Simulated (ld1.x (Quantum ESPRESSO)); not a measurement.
# A PAW potential for tellurium, from input to tests

Do these settings give a usable potential? It is generated, then checked for transferability, scattering, ghosts and hardness.

Program: ld1.x (Quantum ESPRESSO) 7.5. Reference atom: PBE, scalar-relativistic, spherical and spin-unpolarised. All values are calculated.

## (1) Starting point

The settings as typed:

```
element                 : tellurium (Te, Z = 52)
type                    : PAW
frozen core             : [Ar] 3d10
valence charge          : 24
reference configuration : 4s2 4p6 4d10 5s2 5p4
partial waves           : 4s (bound): rcut 1.00, rcutus 1.15 bohr; 5s (bound): rcut 1.00, rcutus 1.15 bohr; 4p (bound): rcut 1.05, rcutus 1.15 bohr; 5p (bound): rcut 1.05, rcutus 1.15 bohr; 4d (bound): rcut 1.55, rcutus 1.70 bohr; 4d channel at -0.05 Ry: rcut 1.55, rcutus 1.70 bohr; 4f channel at 0.5 Ry: rc 1.25 bohr
local potential         : the f channel
core correction         : not asked for
augmentation charge     : BESSEL, radius 1.05 bohr
```

An earlier all-electron run gives the scale for the radii.

All-electron outer shells of the reference configuration (PBE, scalar-relativistic, ld1.x):

```
shell  level (eV)  outermost node (bohr)  outermost maximum (bohr)
   3p     -803.91                   0.13                      0.29
   3d     -560.05                      –                      0.24
   4s     -164.39                   0.38                      0.70
   4p     -114.41                   0.38                      0.74
   4d      -41.65                   0.36                      0.81
   5s      -15.11                   0.91                      1.80
   5p       -5.95                   1.00                      2.17
```

## (2) The generation run

Contents of Te.in:

```
 &input
   title='Te', zed=52., rel=1, dft='PBE', iswitch=3,
   config='[Kr] 4d10 4f-2 5s2 5p4',
   nld=4, rlderiv=1.85, eminld=-14.0, emaxld=5.0, deld=0.04
 /
 &inputp
   pseudotype=3, lpaw=.true., tm=.true., lloc=3,
   nlcc=.false.,
   which_augfun='BESSEL', rmatch_augfun=1.05,
   file_pseudopw='Te.UPF', file_wfcaegen='ae.wfc', file_wfcncgen='nc.wfc', file_beta='beta', file_chi='chi', file_wfcusgen='us.wfc'
 /
7
4S  1  0   2.00   0.00  1.00  1.15  0.0
5S  2  0   2.00   0.00  1.00  1.15  0.0
4P  2  1   6.00   0.00  1.05  1.15  0.0
5P  3  1   4.00   0.00  1.05  1.15  0.0
4D  3  2  10.00   0.00  1.55  1.70  0.0
4D  3  2   0.00  -0.05  1.55  1.70  0.0
4F  4  3  -2.00   0.50  1.25  1.25  0.0
 &test
   configts(1)='4s2 4p6 4d10 5s2 5p4'
 /
```

On the command line:

```bash
$ ld1.x < Te.in > Te.out
```

What the program wrote to Te.out (without the banner and most projector matrices):

```text
     Program LD1 v.7.5
     --------------------------- All-electron run ----------------------------

     Te
     scalar relativistic calculation

     atomic number is 52.00
     dft =PBE   lsd =0 sic =0 latt =0  beta=0.20 tr2=1.0E-14
     Exchange-correlation= PBE
                           (   1   4   3   4   0   0   0)
     mesh =1245 r(mesh) =  99.36066 a.u. xmin = -7.00 dx = 0.01250
     1 Ry =  13.60569312 eV, c = 137.03599908

     n l     nl                  e(Ry)          e(Ha)          e(eV)
     1 0     1S 1( 2.00)     -2324.7109     -1162.3555    -31629.3034
     2 0     2S 1( 2.00)      -356.4935      -178.2468     -4850.3414
     2 1     2P 1( 6.00)      -320.0125      -160.0062     -4353.9918
     3 0     3S 1( 2.00)       -70.9437       -35.4718      -965.2379
     3 1     3P 1( 6.00)       -59.0864       -29.5432      -803.9118
     4 0     4S 1( 2.00)       -12.0823        -6.0411      -164.3877
     4 1     4P 1( 6.00)        -8.4089        -4.2045      -114.4091
     3 2     3D 1(10.00)       -41.1631       -20.5816      -560.0531
     4 2     4D 1(10.00)        -3.0615        -1.5307       -41.6533
     5 0     5S 1( 2.00)        -1.1104        -0.5552       -15.1083
     5 1     5P 1( 4.00)        -0.4375        -0.2188        -5.9531

     final scf error:  2.9E-15 reached in  25 iterations

     Etot =  -13588.969734 Ry,   -6794.484867 Ha, -184887.352059 eV

     Ekin =   14238.138353 Ry,    7119.069177 Ha,  193719.741078 eV
     Encl =  -32872.472217 Ry,  -16436.236108 Ha, -447252.769178 eV
     Eh   =    5396.402958 Ry,    2698.201479 Ha,   73421.802621 eV
     Exc  =    -351.038829 Ry,    -175.519414 Ha,   -4776.126579 eV

     normalization and overlap integrals

     s(1S/1S) =  1.000000  <r> =   0.0278  <r2> =    0.0010  r(max) =   0.0178
     s(2S/2S) =  1.000000  <r> =   0.1198  <r2> =    0.0169  r(max) =   0.1014
     s(2P/2P) =  1.000000  <r> =   0.1048  <r2> =    0.0134  r(max) =   0.0810
     s(3S/3S) =  1.000000  <r> =   0.3221  <r2> =    0.1186  r(max) =   0.2934
     s(3P/3P) =  1.000000  <r> =   0.3202  <r2> =    0.1189  r(max) =   0.2861
     s(4S/4S) =  1.000000  <r> =   0.7646  <r2> =    0.6608  r(max) =   0.7038
     s(4P/4P) =  1.000000  <r> =   0.8211  <r2> =    0.7688  r(max) =   0.7399
     s(3D/3D) =  1.000000  <r> =   0.2968  <r2> =    0.1043  r(max) =   0.2372
     s(4D/4D) =  1.000000  <r> =   0.9718  <r2> =    1.1108  r(max) =   0.8076
     s(5S/5S) =  1.000000  <r> =   2.0856  <r2> =    4.9430  r(max) =   1.7972
     s(5P/5P) =  1.000000  <r> =   2.6718  <r2> =    8.2888  r(max) =   2.1679

     ------------------------ End of All-electron run ------------------------

     --------------------- Generating PAW atomic setup --------------------

      Generating local pot.: lloc=3, matching radius rcloc =   1.2500

      Computing core charge for PAW:

       r > 0.50 : true rho core
       r < 0.50 : rho core = a sin(br)/r    a=  71.37  b=   5.44

      Integrated core pseudo-charge :   8.31
      Wfc-us  4S rcutus= 1.160  Estimated cut-off energy=    40.50 Ry
      Wfc-us  5S rcutus= 1.160  Estimated cut-off energy=    80.56 Ry
      Wfc-us  4P rcutus= 1.160  Estimated cut-off energy=    62.37 Ry
      Wfc-us  5P rcutus= 1.160  Estimated cut-off energy=   110.81 Ry
      Wfc-us  4D rcutus= 1.688  Estimated cut-off energy=    42.74 Ry
      Wfc-us  4D rcutus= 1.688  Estimated cut-off energy=    74.94 Ry

     Required augmentation: BESSEL   radius:    1.050000
     Suggested rho cutoff for augmentation:  87.84 Ry

     Estimated PAW energy = -836.067849 Ryd

     The PAW screened D coefficients
    49.47863    21.13317     0.00000     0.00000     0.00000     0.00000
    21.13317     9.09600     0.00000     0.00000     0.00000     0.00000
     0.00000     0.00000    12.93845     5.71292     0.00000     0.00000
     0.00000     0.00000     5.71292     2.22341     0.00000     0.00000
     0.00000     0.00000     0.00000     0.00000    -1.67357     2.52461
     0.00000     0.00000     0.00000     0.00000     2.52461     4.88434

     The PAW descreened D coefficients (US)
    18.09002     6.99364     0.00000     0.00000     0.00000     0.00000
     6.99364     2.53089     0.00000     0.00000     0.00000     0.00000
     0.00000     0.00000     8.05980     1.39483     0.00000     0.00000
     0.00000     0.00000     1.39483    -0.12725     0.00000     0.00000
     0.00000     0.00000     0.00000     0.00000    24.12230    -3.75752
     0.00000     0.00000     0.00000     0.00000    -3.75752   -33.50714

     ------------------- End of pseudopotential generation -------------------

     [... the all-electron block is printed once more ...]


     Computing logarithmic derivative in   1.85433
     Computing logarithmic derivative in   1.85433
     Computing the partial wave expansion
     R is outside the sphere for l=    0 j= 0.00
     R is outside the sphere for l=    0 j= 0.00
     R is outside the sphere for l=    1 j= 0.00
     R is outside the sphere for l=    1 j= 0.00
     R is outside the sphere for l=    2 j= 0.00
     R is outside the sphere for l=    2 j= 0.00
       no projector for channel:   3

     ---------------------- Testing the pseudopotential ----------------------

     Te
     scalar relativistic calculation

     atomic number is 52.00   valence charge is 24.00
     dft = SLA  PW   PBX  PBC   lsd =0 sic =0 latt =0  beta=0.20 tr2=1.0E-14
     mesh =1245 r(mesh) =  99.36066 xmin = -7.00 dx = 0.01250

     n l     nl             e AE (Ry)        e PS (Ry)    De AE-PS (Ry)
     1 0     4S   1( 2.00)      -12.08227      -12.08236        0.00010
     2 1     4P   1( 6.00)       -8.40892       -8.40904        0.00013
     3 2     4D   1(10.00)       -3.06146       -3.06159        0.00013
     2 0     5S   1( 2.00)       -1.11044       -1.11040       -0.00004
     3 1     5P   1( 4.00)       -0.43754       -0.43751       -0.00003

     eps = 7.1E-15  iter = 28

     Etot =  -13588.969734 Ry,   -6794.484867 Ha, -184887.352059 eV
     Etotps =  -836.067732 Ry,    -418.033866 Ha,  -11375.280991 eV

     Ekin =     690.308287 Ry,     345.154144 Ha,    9392.122717 eV
     Encl =   -1616.107318 Ry,    -808.053659 Ha,  -21988.260229 eV
     Ehrt =     440.770168 Ry,     220.385084 Ha,    5996.983648 eV
     Ecxc =    -351.038869 Ry,    -175.519435 Ha,   -4776.127126 eV

     ---------------------- End of pseudopotential test ----------------------
```

Run time: 1.3 s. Hardware: 1 thread of Neoverse-V1, shared host. This counts the later configuration tests of the new file too.

All-electron and pseudo partial waves u(r) = r·R(r), from the program's wave files:

```
r (bohr)    4d AE   4d PS    4s AE   4s PS
   0.085  -0.2759  0.0015   0.4999  0.4233
   0.170  -0.5864  0.0118  -0.3738  0.8163
   0.255  -0.4811  0.0381  -0.7585  1.1518
   0.340  -0.1192  0.0852  -0.3273  1.4094
   0.425   0.2931  0.1544   0.3460  1.5767
   0.510   0.6426  0.2431   0.8995  1.6511
   0.595   0.8911  0.3457   1.2259  1.6389
   0.680   1.0389  0.4537   1.3448  1.5541
   0.765   1.1032  0.5576   1.3166  1.4159
   0.850   1.1062  0.6478   1.2023  1.2459
   0.935   1.0676  0.7163   1.0481  1.0645
   1.020   1.0034  0.7577   0.8845  0.8887
   1.105   0.9254  0.7701   0.7289  0.7292
   1.190   0.8415  0.7546   0.5901  0.5901
   1.275   0.7572  0.7158   0.4713  0.4713
   1.360   0.6758  0.6603   0.3724  0.3724
   1.445   0.5995  0.5956   0.2918  0.2918
   1.530   0.5292  0.5289   0.2270  0.2270
   1.615   0.4654  0.4654   0.1757  0.1757
   1.700   0.4080  0.4080   0.1354  0.1354
   1.785   0.3568  0.3568   0.1039  0.1039
   1.870   0.3114  0.3114   0.0795  0.0795
   1.955   0.2713  0.2713   0.0606  0.0606
   2.040   0.2360  0.2360   0.0461  0.0461
   2.125   0.2051  0.2051   0.0351  0.0351
   2.210   0.1780  0.1780   0.0266  0.0266
```

## (3) Configuration tests

Contents of Te.test.in:

```
 &input
   title='Te', zed=52., rel=1, dft='PBE', iswitch=2,
   config='[Kr] 4d10 4f-2 5s2 5p4'
 /
 &test
   file_pseudo='Te.UPF', nconf=8,
   configts(1)='4s2 4p6 4d10 5s2 5p4',
   configts(2)='4s2 4p6 4d10 5s2 5p3',
   configts(3)='4s2 4p6 4d10 5s2 5p2',
   configts(4)='4s2 4p6 4d10 5s2 5p1',
   configts(5)='4s2 4p6 4d10 5s1 5p4',
   configts(6)='4s2 4p6 4d10 5s2 5p4.3',
   configts(7)='4s2 4p6 4d10 5s2 5p0',
   configts(8)='4s2 4p6 4d10 5s2 5p3.5'
 /
```

On the command line:

```bash
$ ld1.x < Te.test.in > Te.test.out
```

Te.test.out, the pseudopotential blocks:

```text
     ---------------------- Testing the pseudopotential ----------------------

     Te
     scalar relativistic calculation

     atomic number is 52.00   valence charge is 24.00
     dft =SLA  PW   PBX  PBC   lsd =0 sic =0 latt =0  beta=0.20 tr2=1.0E-14
     mesh =1245 r(mesh) =  99.36066 xmin = -7.00 dx = 0.01250

     n l     nl             e AE (Ry)        e PS (Ry)    De AE-PS (Ry)
     1 0     4S   1( 2.00)      -12.08227      -12.08236        0.00010
     2 1     4P   1( 6.00)       -8.40892       -8.40904        0.00013
     3 2     4D   1(10.00)       -3.06146       -3.06159        0.00013
     2 0     5S   1( 2.00)       -1.11044       -1.11040       -0.00004
     3 1     5P   1( 4.00)       -0.43754       -0.43751       -0.00003

     eps = 7.0E-15  iter = 28

     Etot =  -13588.969734 Ry,   -6794.484867 Ha, -184887.352059 eV
     Etotps =  -836.067732 Ry,    -418.033866 Ha,  -11375.280991 eV

     Ekin =     690.308288 Ry,     345.154144 Ha,    9392.122722 eV
     Encl =   -1616.107319 Ry,    -808.053659 Ha,  -21988.260235 eV
     Ehrt =     440.770168 Ry,     220.385084 Ha,    5996.983648 eV
     Ecxc =    -351.038869 Ry,    -175.519435 Ha,   -4776.127126 eV

     ---------------------- End of pseudopotential test ----------------------
```

7 tests gave no usable energy difference (4s2 4p6 4d10 5s2 5p3; 4s2 4p6 4d10 5s2 5p2; 4s2 4p6 4d10 5s2 5p1; 4s2 4p6 4d10 5s1 5p4; others); the test run stopped with "negative rho".

## (4) Does it scatter like the atom?

Taken from the files of the generation run. The phase is arctan(r·u′/u) with u = r·R, unwrapped, with energies in Ry. A pole is an energy at which the radial function vanishes at the test radius. The pseudo phase is shifted by a multiple of π to meet the all-electron one at the reference energy. Levels narrower than the energy grid can be missing from the poles. Left out: s, d, where the overlap operator is not positive , so their phases aren't trusted. The last column is the largest difference on the grid between −1 and +1 Ry.

| channel | radius (bohr) | reference (Ry) | poles AE | poles PS | window around the reference with phases within 0.05 rad (Ry) | largest difference near zero (rad) |
| --- | --- | --- | --- | --- | --- | --- |
| p | 1.85 | -0.44 | -8.30 | -8.30 | the whole range | 0.000 |
| f | 1.85 | 0.50 | 3.52 | 3.59 | the whole range | 0.000 |

Phases (rad) along the scan:

```
E (Ry)    f AE    f PS    p AE    p PS
-14.00   1.433   1.433   1.412   1.412
-13.04   1.428   1.428   1.405   1.405
-12.08   1.423   1.423   1.395   1.395
-11.12   1.418   1.418   1.383   1.383
-10.16   1.411   1.411   1.364   1.364
 -9.20   1.404   1.404   1.317   1.317
 -8.24   1.396   1.396  -1.616  -1.616
 -7.28   1.387   1.387  -1.755  -1.755
 -6.32   1.375   1.375  -1.790  -1.790
 -5.36   1.362   1.362  -1.821  -1.821
 -4.40   1.345   1.345  -1.858  -1.858
 -3.44   1.323   1.323  -1.909  -1.909
 -2.48   1.293   1.293  -1.989  -1.989
 -1.52   1.249   1.249  -2.133  -2.133
 -0.56   1.175   1.175  -2.456  -2.456
  0.40   1.014   1.014  -3.256  -3.256
  1.36   0.417   0.420  -4.059  -4.059
  2.32  -1.096  -1.085  -4.385  -4.386
  3.28  -1.520  -1.509  -4.532  -4.532
  4.24  -1.686  -1.670  -4.614  -4.615
```

## (5) Plane-wave convergence, by spherical Bessel functions

A separate test, outside the generator: the pseudo-atom's Hamiltonian at the reference potential is diagonalised in spherical Bessel functions j_l(qr) that vanish at 20 bohr, with q² up to the cutoff.

No cutoffs are read. The overlap operator is not positive in s, d (lowest eigenvalue -2.550), so the test is not defined there. The ghost test is not conclusive.

## (6) Summary of results

```
                                                quantity                        value
                                                 cutoffs               not determined
                                            bound ghosts               not determined
                                     configuration tests  no usable energy difference
largest phase difference near zero energy, channels read                    0.000 rad
         lowest eigenvalue of the overlap (Bessel basis)                   -2.550 (d)
```

What this shows: The overlap operator is not positive definite in s, d, so a plane-wave run would break down once the basis is large enough. The test run broke off, so later configurations gave nothing; no test gave an energy difference. No cutoffs are read. Ghosts could not be judged. Near zero energy the phases of the channels with partial waves that could be evaluated agree within 0.001 rad. All of this concerns the isolated atom, not yet a solid.
